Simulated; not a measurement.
**TiHg: one candidate structure**

Where does TiHg go from the start given, wurtzite type (P6_3mc, No. 186)?

Method: DFT PBE, scalar-relativistic, plane waves, PAW.

## 1. The system as given

It takes space group P6_3mc (No. 186, hexagonal). Conventional cell: a = 3.812 Å, b = 3.812 Å, c = 6.105 Å, α = 90.00°, β = 90.00°, γ = 120.00°. Around Ti (site symmetry 3m) lie 4 Hg at 2.32 to 2.33 Å. Hg (site symmetry 3m) has 4 Ti at 2.32 to 2.33 Å as nearest neighbours.

As a file:

```
CELL_PARAMETERS angstrom
3.81191 0.00000 0.00000
-1.90596 3.30121 0.00000
0.00000 0.00000 6.10464
ATOMIC_POSITIONS crystal
Ti 0.33333 0.66667 0.00000
Ti 0.66667 0.33333 0.50000
Hg 0.33333 0.66667 0.38210
Hg 0.66667 0.33333 0.88210
```

## 2. Quick check of gap, pressure and forces

input.yaml

```yaml
crystal:
  lattice:
    - [3.8119111326, 0.0, 0.0]
    - [-1.9059555662, 3.3012118778, 0.0]
    - [0.0, 0.0, 6.1046442241]
  atoms:
    - { symbol: Ti, position: [0.3333333333, 0.6666666667, 0.0] }
    - { symbol: Ti, position: [0.6666666667, 0.3333333333, 0.5] }
    - { symbol: Hg, position: [0.3333333333, 0.6666666667, 0.3821] }
    - { symbol: Hg, position: [0.6666666667, 0.3333333333, 0.8821] }
basis:
  ecutwfc: 420
kpoints:
  mp_grid: { grid: [6, 6, 4] }
hamiltonian:
  xc: pbe
scf:
  occupations: { method: gaussian, width: 0.1 }
  lower_state_search: "off"
output:
  forces: true
  stress: true
  eigenvalues: true
```

The run is started by

```bash
$ dft run input.yaml --threads 1 --pin off --max-ram 2560MiB --backend cpu --events-out ev --progress --plain --runs-dir out
```

Log, cut to the lines that bear on the results:

```text
[...]
SCF converged after 7 iterations
Free energy (F): -32618.280216 eV
[...]
E sigma→0 (E₀):  -32618.267829 eV
Entropy (-TS):   -0.024774 eV (-6.194 meV/atom)
Fermi energy:    15.656851 eV
[...]
--- Forces (eV/Å), atoms counted from 1 ---
  atom   1  Ti     0.00000000     0.00000000    -0.43855577
  atom   2  Ti     0.00000000     0.00000000    -0.43855577
  atom   3  Hg     0.00000000    -0.00000000     0.43845239
  atom   4  Hg    -0.00000000     0.00000000     0.43845239
[...]
--- Stress (GPa, compression-positive) ---
       51.589409      -0.000000      -0.000000
       -0.000000      51.589409      -0.000000
        0.000000      -0.000000      44.608907
  P = ⅓ Tr σ = 49.2626 GPa (492.626 kbar)
--- Band table (eV; the first three rows and the last of 21) ---
[...]
```

Wall time 5.6 s (1 thread of Intel Xeon Platinum 8259CL at 2.50GHz (Skylake/Cascade Lake), shared host); peak memory 0.4 GiB.

Read-out: pressure 49.3 GPa, largest force 0.44 eV/Å, gap on this mesh none (metal). With stress or forces this large, a rough relaxation on a coarse mesh goes ahead of the careful one.

## 3. Rough relaxation on the coarse mesh

input.yaml, as its differences from that of step 2:

```diff
@@ -23 +23,6 @@
   eigenvalues: true
+relax:
+  adjacent_minimum: "off"
+  f_tol: 0.04
+  max_steps: 70
+  cell: { stress_tol: 0.4 }
```

The run is started by

```bash
$ dft run input.yaml --threads 1 --pin off --max-ram 2560MiB --backend cpu --events-out ev --progress --plain --runs-dir out
```

Log:

```text
Warning: RAYON_NUM_THREADS=1 ignored (pool sized by the plan → 1); use --threads N
Engine: dft, x86_64-unknown-linux-gnu
Pseudopotentials: kind: paw
Pseudopotential: Ti, paw, valence charge 12, recommended cutoff 420 eV (normal), Ti.paw
Pseudopotential: Hg, paw, valence charge 20, recommended cutoff 420 eV (normal), Hg.paw
Functional definition: PBE
  parameter kappa = 0.804
  parameter beta = 0.06672455060314922
  exchange = pbe_x(kappa = kappa, mu = beta*pi^2/3)
  correlation = pbe_c(beta = beta)
Crystal: 4 atoms, lattice volume = 76.820 Å³
Basis set: ecut = 420 eV, 1485 PW (Γ), exchange–correlation on 54×54×90 points (8 copies of the dense FFT grid, shifted against one another)
Bands: 39, of which v1, the nominal top of the filled ones, is band 32 counted from 1 (31 counted from 0)
Symmetry: 12 space group operations
Space group: P63mc (ITA 186), of the structure as read, at distance tolerance 4.3e-5 Å
k-points: 21 of 144 (time reversal used)
Non-local potential: Ti, projectors of the file, l = 0: 3, l = 1: 2, l = 2: 3, l = 3: 1
Non-local potential: Hg, projectors of the file, l = 0: 3, l = 1: 2, l = 2: 2, l = 3: 1
PAW form: soft (Blöchl's): semilocal exchange-correlation on the pseudo side does not see the compensation charge
PAW one-centre angular grid: Ti, 590 points (default); XC on 64 Gauss nodes
PAW one-centre angular grid: Hg, 590 points (default); XC on 64 Gauss nodes
Initial density: superposition of atomic densities (neutral atoms: chi_scale 0, normalization atom), corrected by the library's trained network
Initial wavefunctions: pseudopotential atomic-orbital guess
Functional: x = pbe(κ = 0.804, μ = 0.2195149727645171), c = pbe(β = 0.06672455060314922)
SCF iter   1: F=—  HF=-32618.310464 eV  |F-HF|=—  |Δ(HF+E_count)|=         —  Δρ=1.27e-2  dr2=1.66e-1  ethr=1.77e-3  ⟨swp⟩=5.0  Hψ=2746  notcnv=0
preconditioner: auto → Kerker (q_TF=auto, 2.647 Å⁻¹)  [metal: Δε(μ)=0.027 eV  Ē_g=7.994 eV  σ=0.100 eV  W_gap=0.15  n_scr=22 (ndim 8)  ℏωp=24.0 eV  f_vac=0.000  D(μ)=5.27/eV (n_scr^D=54)]
SCF iter   2: F=—  HF=-32618.285931 eV  |F-HF|=—  |Δ(HF+E_count)|=   2.45e-2  Δρ=5.22e-3  dr2=3.21e-2  ethr=2.60e-4  ⟨swp⟩=2.0  Hψ=1100  notcnv=0  defer=26
SCF iter   3: F=—  HF=-32618.280153 eV  |F-HF|=—  |Δ(HF+E_count)|=   5.78e-3  Δρ=1.07e-3  dr2=1.17e-3  ethr=5.01e-5  ⟨swp⟩=2.0  Hψ=918  notcnv=0  defer=26
SCF iter   4: F=—  HF=-32618.280185 eV  |F-HF|=—  |Δ(HF+E_count)|=   3.19e-5  Δρ=3.36e-4  dr2=1.18e-4  ethr=1.82e-6  ⟨swp⟩=2.4  Hψ=1138  notcnv=0  defer=26
SCF iter   5: F=—  HF=-32618.280182 eV  |F-HF|=—  |Δ(HF+E_count)|=   2.67e-6  Δρ=1.12e-4  dr2=1.58e-5  ethr=1.85e-7  ⟨swp⟩=2.0  Hψ=948  notcnv=0  defer=26
SCF iter   6: F=—  HF=-32618.280216 eV  |F-HF|=—  |Δ(HF+E_count)|=   3.41e-5  Δρ=2.55e-5  dr2=5.35e-7  ethr=2.46e-8  ⟨swp⟩=2.0  Hψ=929  notcnv=0  defer=26
SCF iter   7: F=-32618.280216 eV  HF=-32618.280216 eV  |F-HF|=2.28e-8  |Δ(HF+E_count)|=   2.58e-7  Δρ=8.91e-6  dr2=8.30e-8  ethr=1.56e-10  ⟨swp⟩=9.1  Hψ=3143  notcnv=0
SCF 1 converged in 7 iterations: F = -32618.280216 eV  dr2 = 8.30e-8
relax step   1: F+E_penalty+E_count = -32618.28021638 eV  Δ(F+E_penalty+E_count) = +0.000e0 eV  max|allowed force component| = 4.385e-1 eV/Å  Δτ_max = 0.0000 Å  P = +49.263 GPa  Ω = 76.820 Å³  (7 SCF iters, dr2 threshold 1.00e-7 eV, accepted)
Crystal: 4 atoms, lattice volume = 88.091 Å³
Basis set: ecut = 420 eV, 1725 PW (Γ), exchange–correlation on 54×54×90 points (8 copies of the dense FFT grid, shifted against one another)
Initial density: handed on by an earlier stage of this run
Initial wavefunctions: those handed on with the density
iter 1 solved again at ethr=1.18e-3 eV; its pass at ethr=3.10e-3 eV (dr2=7.52e-1 eV) is discarded
SCF iter   1: F=—  HF=-32620.909009 eV  |F-HF|=—  |Δ(HF+E_count)|=         —  Δρ=2.25e-2  dr2=7.53e-1  ethr=1.18e-3  ⟨swp⟩=1.0  Hψ=4141  notcnv=0
preconditioner: auto → LDOS  [metal: Δε(μ)=0.084 eV  Ē_g=7.960 eV  σ=0.100 eV  W_gap=0.45  n_scr=22 (ndim 8)  ℏωp=22.4 eV  f_vac=0.010  D(μ)=5.87/eV (n_scr^D=54)  β→1.0]
SCF iter   2: F=—  HF=-32620.768683 eV  |F-HF|=—  |Δ(HF+E_count)|=   1.40e-1  Δρ=1.19e-2  dr2=1.05e-1  ethr=1.18e-3  ⟨swp⟩=2.5  Hψ=1315  notcnv=0
preconditioner: auto → Kerker (q_TF=auto, 2.587 Å⁻¹)  [metal: Δε(μ)=0.069 eV  Ē_g=7.508 eV  σ=0.100 eV  W_gap=0.37  n_scr=22 (ndim 8)  ℏωp=22.4 eV  f_vac=0.005  D(μ)=6.03/eV (n_scr^D=66)  β→0.5]
SCF iter   3: F=—  HF=-32620.749191 eV  |F-HF|=—  |Δ(HF+E_count)|=   1.95e-2  Δρ=4.01e-3  dr2=7.16e-3  ethr=1.64e-4  ⟨swp⟩=2.0  Hψ=1411  notcnv=0  defer=24
SCF iter   4: F=—  HF=-32620.748627 eV  |F-HF|=—  |Δ(HF+E_count)|=   5.64e-4  Δρ=1.35e-3  dr2=1.86e-3  ethr=1.12e-5  ⟨swp⟩=2.0  Hψ=1448  notcnv=0  defer=28
SCF iter   5: F=—  HF=-32620.748567 eV  |F-HF|=—  |Δ(HF+E_count)|=   5.98e-5  Δρ=3.59e-4  dr2=9.41e-5  ethr=2.91e-6  ⟨swp⟩=2.0  Hψ=901  notcnv=0  defer=28
SCF iter   6: F=—  HF=-32620.748595 eV  |F-HF|=—  |Δ(HF+E_count)|=   2.86e-5  Δρ=6.91e-5  dr2=5.49e-6  ethr=1.47e-7  ⟨swp⟩=2.1  Hψ=1298  notcnv=0  defer=28
SCF iter   7: F=—  HF=-32620.748597 eV  |F-HF|=—  |Δ(HF+E_count)|=   1.52e-6  Δρ=1.91e-5  dr2=4.37e-7  ethr=8.58e-9  ⟨swp⟩=2.0  Hψ=927  notcnv=0  defer=28
SCF iter   8: F=-32620.748597 eV  HF=-32620.748597 eV  |F-HF|=1.10e-8  |Δ(HF+E_count)|=   1.44e-7  Δρ=6.31e-6  dr2=3.85e-8  ethr=6.25e-10  ⟨swp⟩=8.4  Hψ=3022  notcnv=0
SCF 2 converged in 8 iterations: F = -32620.748597 eV  dr2 = 3.85e-8
relax step   2: F+E_penalty+E_count = -32620.74859714 eV  Δ(F+E_penalty+E_count) = -2.468e0 eV  max|allowed force component| = 2.381e-1 eV/Å  Δτ_max = 0.0116 Å  P = +22.713 GPa  Ω = 88.091 Å³  energy of the carried Pulay correction = -3.711e-3 eV  (8 SCF iters, dr2 threshold 4.00e-7 eV, accepted)
Crystal: 4 atoms, lattice volume = 97.794 Å³
Basis set: ecut = 420 eV, 1911 PW (Γ), exchange–correlation on 54×54×90 points (8 copies of the dense FFT grid, shifted against one another)
iter 1 solved again at ethr=6.12e-4 eV; its pass at ethr=3.10e-3 eV (dr2=3.92e-1 eV) is discarded
SCF iter   1: F=—  HF=-32621.878579 eV  |F-HF|=—  |Δ(HF+E_count)|=         —  Δρ=1.53e-2  dr2=3.92e-1  ethr=6.12e-4  ⟨swp⟩=1.0  Hψ=3959  notcnv=0
preconditioner: auto → LDOS  [metal: Δε(μ)=0.048 eV  Ē_g=7.363 eV  σ=0.100 eV  W_gap=0.26  n_scr=22 (ndim 8)  ℏωp=21.2 eV  f_vac=0.021  D(μ)=7.02/eV (n_scr^D=96)  β→1.0]
SCF iter   2: F=—  HF=-32621.813120 eV  |F-HF|=—  |Δ(HF+E_count)|=   6.55e-2  Δρ=9.52e-3  dr2=8.02e-2  ethr=6.12e-4  ⟨swp⟩=2.0  Hψ=1302  notcnv=0
SCF iter   3: F=—  HF=-32621.803390 eV  |F-HF|=—  |Δ(HF+E_count)|=   9.73e-3  Δρ=5.07e-3  dr2=3.65e-2  ethr=1.25e-4  ⟨swp⟩=2.0  Hψ=1663  notcnv=0  defer=13
SCF iter   4: F=—  HF=-32621.796473 eV  |F-HF|=—  |Δ(HF+E_count)|=   6.92e-3  Δρ=2.07e-3  dr2=6.78e-3  ethr=5.70e-5  ⟨swp⟩=2.1  Hψ=1059  notcnv=0  defer=13
SCF iter   5: F=—  HF=-32621.795154 eV  |F-HF|=—  |Δ(HF+E_count)|=   1.32e-3  Δρ=3.94e-4  dr2=2.31e-4  ethr=1.06e-5  ⟨swp⟩=2.1  Hψ=1074  notcnv=0  defer=13
SCF iter   6: F=—  HF=-32621.795064 eV  |F-HF|=—  |Δ(HF+E_count)|=   9.05e-5  Δρ=5.76e-5  dr2=2.51e-6  ethr=3.61e-7  ⟨swp⟩=2.0  Hψ=1137  notcnv=0  defer=13
SCF iter   7: F=-32621.795066 eV  HF=-32621.795066 eV  |F-HF|=2.21e-7  |Δ(HF+E_count)|=   1.65e-6  Δρ=1.88e-5  dr2=3.69e-7  ethr=6.25e-10  ⟨swp⟩=8.6  Hψ=3636  notcnv=0
SCF 3 converged in 7 iterations: F = -32621.795066 eV  dr2 = 3.69e-7
relax step   3: F+E_penalty+E_count = -32621.79506587 eV  Δ(F+E_penalty+E_count) = -1.046e0 eV  max|allowed force component| = 2.883e-1 eV/Å  Δτ_max = 0.0275 Å  P = +9.190 GPa  Ω = 97.794 Å³  energy of the carried Pulay correction = -6.526e-3 eV  (7 SCF iters, dr2 threshold 4.00e-7 eV, accepted)
[... 12 lines left out ...]
relax step   4: F+E_penalty+E_count = -32622.38648606 eV  Δ(F+E_penalty+E_count) = -5.914e-1 eV  max|allowed force component| = 3.572e-1 eV/Å  Δτ_max = 0.1092 Å  P = +2.662 GPa  Ω = 101.564 Å³  energy of the carried Pulay correction = -7.538e-3 eV  (7 SCF iters, dr2 threshold 4.00e-7 eV, accepted)
[... 12 lines left out ...]
relax step   5: F+E_penalty+E_count = -32622.75782515 eV  Δ(F+E_penalty+E_count) = -3.713e-1 eV  max|allowed force component| = 4.218e-1 eV/Å  Δτ_max = 0.0910 Å  P = -0.811 GPa  Ω = 102.103 Å³  energy of the carried Pulay correction = -7.680e-3 eV  (7 SCF iters, dr2 threshold 4.00e-7 eV, accepted)
[... 12 lines left out ...]
relax step   6: F+E_penalty+E_count = -32622.96815513 eV  Δ(F+E_penalty+E_count) = -2.103e-1 eV  max|allowed force component| = 2.232e-1 eV/Å  Δτ_max = 0.0889 Å  P = +0.142 GPa  Ω = 98.718 Å³  energy of the carried Pulay correction = -6.778e-3 eV  (7 SCF iters, dr2 threshold 4.00e-7 eV, accepted)
[... 10 lines left out ...]
relax step   7: F+E_penalty+E_count = -32622.98142936 eV  Δ(F+E_penalty+E_count) = -1.327e-2 eV  max|allowed force component| = 2.962e-3 eV/Å  Δτ_max = 0.0313 Å  P = -0.109 GPa  Ω = 98.806 Å³  energy of the carried Pulay correction = -6.802e-3 eV  (6 SCF iters, dr2 threshold 4.00e-7 eV, accepted)
[... 13 lines left out ...]
relax step   8: F+E_penalty+E_count = -32623.17831153 eV  Δ(F+E_penalty+E_count) = -1.969e-1 eV  max|allowed force component| = 2.997e-3 eV/Å  Δτ_max = 0.0000 Å  P = +3.132 GPa  Ω = 98.806 Å³  stress off target by 4.54e0 GPa  SCF on the basis re-selected at this cell (its energy is not comparable with the rows above)  (8 SCF iters)
[... 13 lines left out ...]
relax step   9: F+E_penalty+E_count = -32623.24958441 eV  Δ(F+E_penalty+E_count) = -7.127e-2 eV  max|allowed force component| = 4.455e-4 eV/Å  Δτ_max = 0.0004 Å  P = +0.220 GPa  Ω = 103.419 Å³  energy of the carried Pulay correction = -1.215e-3 eV  (7 SCF iters, dr2 threshold 4.00e-7 eV, accepted)
iter 1 solved again at ethr=5.78e-8 eV; its pass at ethr=3.10e-3 eV (dr2=3.70e-5 eV) is discarded
SCF iter   1: F=—  HF=-32623.249145 eV  |F-HF|=—  |Δ(HF+E_count)|=         —  Δρ=2.90e-4  dr2=3.24e-6  ethr=5.78e-8  ⟨swp⟩=3.5  Hψ=4947  notcnv=0
preconditioner: auto → LDOS  [metal: Δε(μ)=0.005 eV  Ē_g=6.541 eV  σ=0.100 eV  W_gap=0.03  n_scr=22 (ndim 8)  ℏωp=20.7 eV  f_vac=0.076  D(μ)=6.32/eV (n_scr^D=70)  β→1.0]
SCF iter   2: F=—  HF=-32623.250439 eV  |F-HF|=—  |Δ(HF+E_count)|=   1.29e-3  Δρ=2.04e-5  dr2=4.67e-7  ethr=5.06e-9  ⟨swp⟩=2.2  Hψ=1463  notcnv=0
SCF iter   3: F=—  HF=-32623.250439 eV  |F-HF|=—  |Δ(HF+E_count)|=   5.91e-8  Δρ=1.09e-5  dr2=1.34e-7  ethr=7.30e-10  ⟨swp⟩=2.0  Hψ=1452  notcnv=0
SCF iter   4: F=—  HF=-32623.250439 eV  |F-HF|=—  |Δ(HF+E_count)|=   1.66e-8  Δρ=4.78e-6  dr2=3.19e-8  ethr=2.10e-10  ⟨swp⟩=2.0  Hψ=1452  notcnv=0
SCF iter   5: F=—  HF=-32623.250439 eV  |F-HF|=—  |Δ(HF+E_count)|=   1.11e-8  Δρ=2.87e-6  dr2=9.23e-9  ethr=4.98e-11  ⟨swp⟩=1.4  Hψ=829  notcnv=0
SCF iter   6: F=-32623.250439 eV  HF=-32623.250439 eV  |F-HF|=3.35e-10  |Δ(HF+E_count)|=   1.18e-8  Δρ=6.14e-7  dr2=3.74e-10  ethr=4.00e-12  ⟨swp⟩=2.7  Hψ=2811  notcnv=0
SCF 10 converged in 6 iterations: F = -32623.250439 eV  dr2 = 3.74e-10
relax step  10: F+E_penalty+E_count = -32623.25043856 eV  Δ(F+E_penalty+E_count) = -8.542e-4 eV  max|allowed force component| = 4.336e-4 eV/Å  Δτ_max = 0.0000 Å  P = +0.197 GPa  Ω = 103.419 Å³  stress off target by 3.52e-1 GPa  SCF on the basis re-selected at this cell (its energy is not comparable with the rows above)  (6 SCF iters)
basis re-selected at this cell: Δ(F+E_penalty+E_count) = -8.542e-4 eV, ΔP = -0.023 GPa vs the last step (what re-selecting the basis moved, of the pressure what is left beyond the Pulay correction that the steps carried, after the strain that the cell walked since its last selection, with what the two solves' SCF thresholds leave and, on support functions, any second-order correction that the steps lacked; it is no measure of the basis error at this ecutwfc). This SCF's stress stands 3.52e-1 GPa from its target on what of the cell is left free (relax.cell.stress_tol is 4.00e-1 GPa) and its largest allowed force component is 4.34e-4 eV/Å (relax.f_tol is 4.00e-2 eV/Å): within both
SCF converged after 6 iterations
Free energy (F): -32623.250439 eV
Harris-Foulkes:  -32623.250439 eV  (|F-HF|=3.35e-10)
Internal energy: -32623.218833 eV  (E = F + TS)
E sigma→0 (E₀):  -32623.234636 eV
Entropy (-TS):   -0.031605 eV (-7.901 meV/atom)
Fermi energy:    10.554680 eV
--- Per-component energies (eV) ---
  E_band       = -1364.876970
  E_kinetic    = 1748.743822
  E_local      = -8570.695533  (includes V_loc(G=0)·N_el)
  E_nonlocal   = 156.379522
  E_hartree    = 3644.568117
  E_xc         = -635.363389
  E_vxc        = -767.959596  (∫ρ·V_xc dr)
  E_paw        = -21980.828735  (= ΣΔE_a)
  E_vpaw       = -1220.482703  (= ΣTr[D̂ρ^β])
  E_aug_tail   = 0.002063  (compensation charges beyond the density's cutoff)
  E_ewald      = -6986.024699
  E_smearing   = -0.031605  (= −TS)
  E_closure    = 0.000000  (closes the sum)
  Σ components = -32623.250439   (vs F -32623.250439, Δ=0.00e0)
--- Forces (eV/Å), atoms counted from 1 ---
  atom   1  Ti     0.00000000     0.00000000    -0.00043391
  atom   2  Ti    -0.00000000    -0.00000000    -0.00043391
  atom   3  Hg     0.00000000     0.00000000     0.00043320
  atom   4  Hg    -0.00000000    -0.00000000     0.00043320
  max |Σ_I F_I| component: 1.41e-6 eV/Å
--- Stress (GPa, compression-positive) ---
        0.119471       0.000000       0.000000
        0.000000       0.119471      -0.000000
        0.000000      -0.000000       0.352498
  P = ⅓ Tr σ = 0.1971 GPa (1.971 kbar)
--- Band table (eV; the first three rows and the last of 21) ---
  k-point 0: bands = ["-105.0069", "-105.0069", "-53.4108", "-53.4108", "-53.4099", "-53.4099", "-53.4022", "-53.4002", "-46.8917", "-46.8889", "-23.1624", "-23.1624", "-23.1600", "-23.1519", "-23.1519", "-23.1337", "2.6988", "2.7630", "2.9450", "2.9450", "3.1509", "3.1509", "3.1568", "3.1568", "3.2552", "3.4617", "3.4617", "6.2762", "9.6936", "10.2376", "10.2376", "10.2628", "10.2628", "11.3075", "11.3075", "11.5997", "11.5997", "12.1200", "13.9654"]
  k-point 1: bands = ["-105.0069", "-105.0069", "-53.4106", "-53.4106", "-53.4100", "-53.4100", "-53.4020", "-53.4006", "-46.8910", "-46.8890", "-23.1609", "-23.1609", "-23.1592", "-23.1535", "-23.1535", "-23.1407", "2.8558", "2.8769", "2.9630", "2.9630", "3.1064", "3.1064", "3.2290", "3.2290", "3.4592", "3.4592", "3.5264", "5.7697", "9.5215", "10.0563", "10.0563", "10.1021", "10.1021", "11.3766", "11.3971", "11.3971", "11.6052", "11.6052", "14.9290"]
  k-point 2: bands = ["-105.0069", "-105.0069", "-53.4103", "-53.4103", "-53.4103", "-53.4103", "-53.4014", "-53.4014", "-46.8897", "-46.8897", "-23.1573", "-23.1573", "-23.1573", "-23.1573", "-23.1531", "-23.1531", "2.9656", "2.9656", "3.0215", "3.0215", "3.0215", "3.0215", "3.3790", "3.3790", "3.3790", "3.3790", "4.5473", "4.5473", "9.9292", "9.9292", "9.9292", "9.9292", "10.0691", "10.0691", "11.5342", "11.5342", "11.5342", "11.5342", "15.7419"]
  k-point 20: bands = ["-105.0069", "-105.0069", "-53.4109", "-53.4109", "-53.4104", "-53.4104", "-53.4013", "-53.4013", "-46.8887", "-46.8887", "-23.1689", "-23.1689", "-23.1567", "-23.1567", "-23.1449", "-23.1449", "3.0051", "3.0051", "3.0060", "3.0060", "3.0968", "3.0968", "3.1628", "3.1628", "3.2113", "3.2113", "6.0366", "6.0366", "8.5780", "8.5780", "10.0908", "10.0908", "10.6679", "10.6679", "11.5847", "11.5847", "11.7997", "11.7997", "12.2132"]
--- Relaxed structure (8 steps of the walk, 8 accepted, 2 SCFs on fresh bases) ---
  F+E_penalty+E_count = -32623.25043856 eV   max|allowed force component| = 4.336e-4 eV/Å   (the final SCF, on the basis selected at the relaxed cell)
  cell:  # Å, volume = 103.4192 Å³
    - [4.668493961667865, -7.070886260679444e-11, 4.605319976813584e-34]
    - [-2.334246980772697, 4.043034368253981, -6.789524592306024e-34]
    - [7.3752611270698765e-34, -8.29716876795361e-34, 5.479198831426833]
  atoms:
    - { symbol: Ti, position: [0.3333333333333332, 0.6666666666666665, -0.05894272378364216] }
    - { symbol: Ti, position: [0.6666666666666665, 0.3333333333333332, 0.4410572762163579] }
    - { symbol: Hg, position: [0.3333333333333332, 0.6666666666666665, 0.4410427237836421] }
    - { symbol: Hg, position: [0.6666666666666665, 0.3333333333333332, 0.9410427237836421] }
```

Wall time 94 s (1 thread of Intel Xeon Platinum 8259CL at 2.50GHz (Skylake/Cascade Lake), shared host); peak memory 0.44 GiB.

The steps of the relaxation:

| step | energy from step 1 (eV/cell) | largest force component (eV/Å) | pressure (GPa) | volume (Å³) |
| --- | --- | --- | --- | --- |
| 1 | 0.0000 | 0.4385 | 49.26 | 76.82 |
| 2 | -2.4684 | 0.2381 | 22.71 | 88.09 |
| 3 | -3.5148 | 0.2883 | 9.19 | 97.79 |
| 4 | -4.1063 | 0.3572 | 2.66 | 101.56 |
| 5 | -4.4776 | 0.4218 | -0.81 | 102.10 |
| 6 | -4.6879 | 0.2232 | 0.14 | 98.72 |
| 7 | -4.7012 | 0.0030 | -0.11 | 98.81 |
| 8 | -4.8981 | 0.0030 | 3.13 | 98.81 |
| 9 | -4.9694 | 0.0004 | 0.22 | 103.42 |
| 10 | -4.9702 | 0.0004 | 0.20 | 103.42 |

Step 1 is the start. Steps 8, 10 each repeat the geometry before them on a plane-wave basis chosen anew, so the energy can jump there without any move.

|  | before | after | change |
| --- | --- | --- | --- |
| a (Å) | 3.812 | 4.668 | +22.5 % |
| b (Å) | 3.812 | 4.668 | +22.5 % |
| c (Å) | 6.105 | 5.479 | -10.2 % |
| volume (Å³/atom) | 19.21 | 25.85 | +34.6 % |
| shortest distance (Å) | 2.316 | 2.695 | +16.4 % |
| space group (0.01 Å) | P6_3mc | P6_3/mmc | changed |

(Continued in part 2 of 2.)
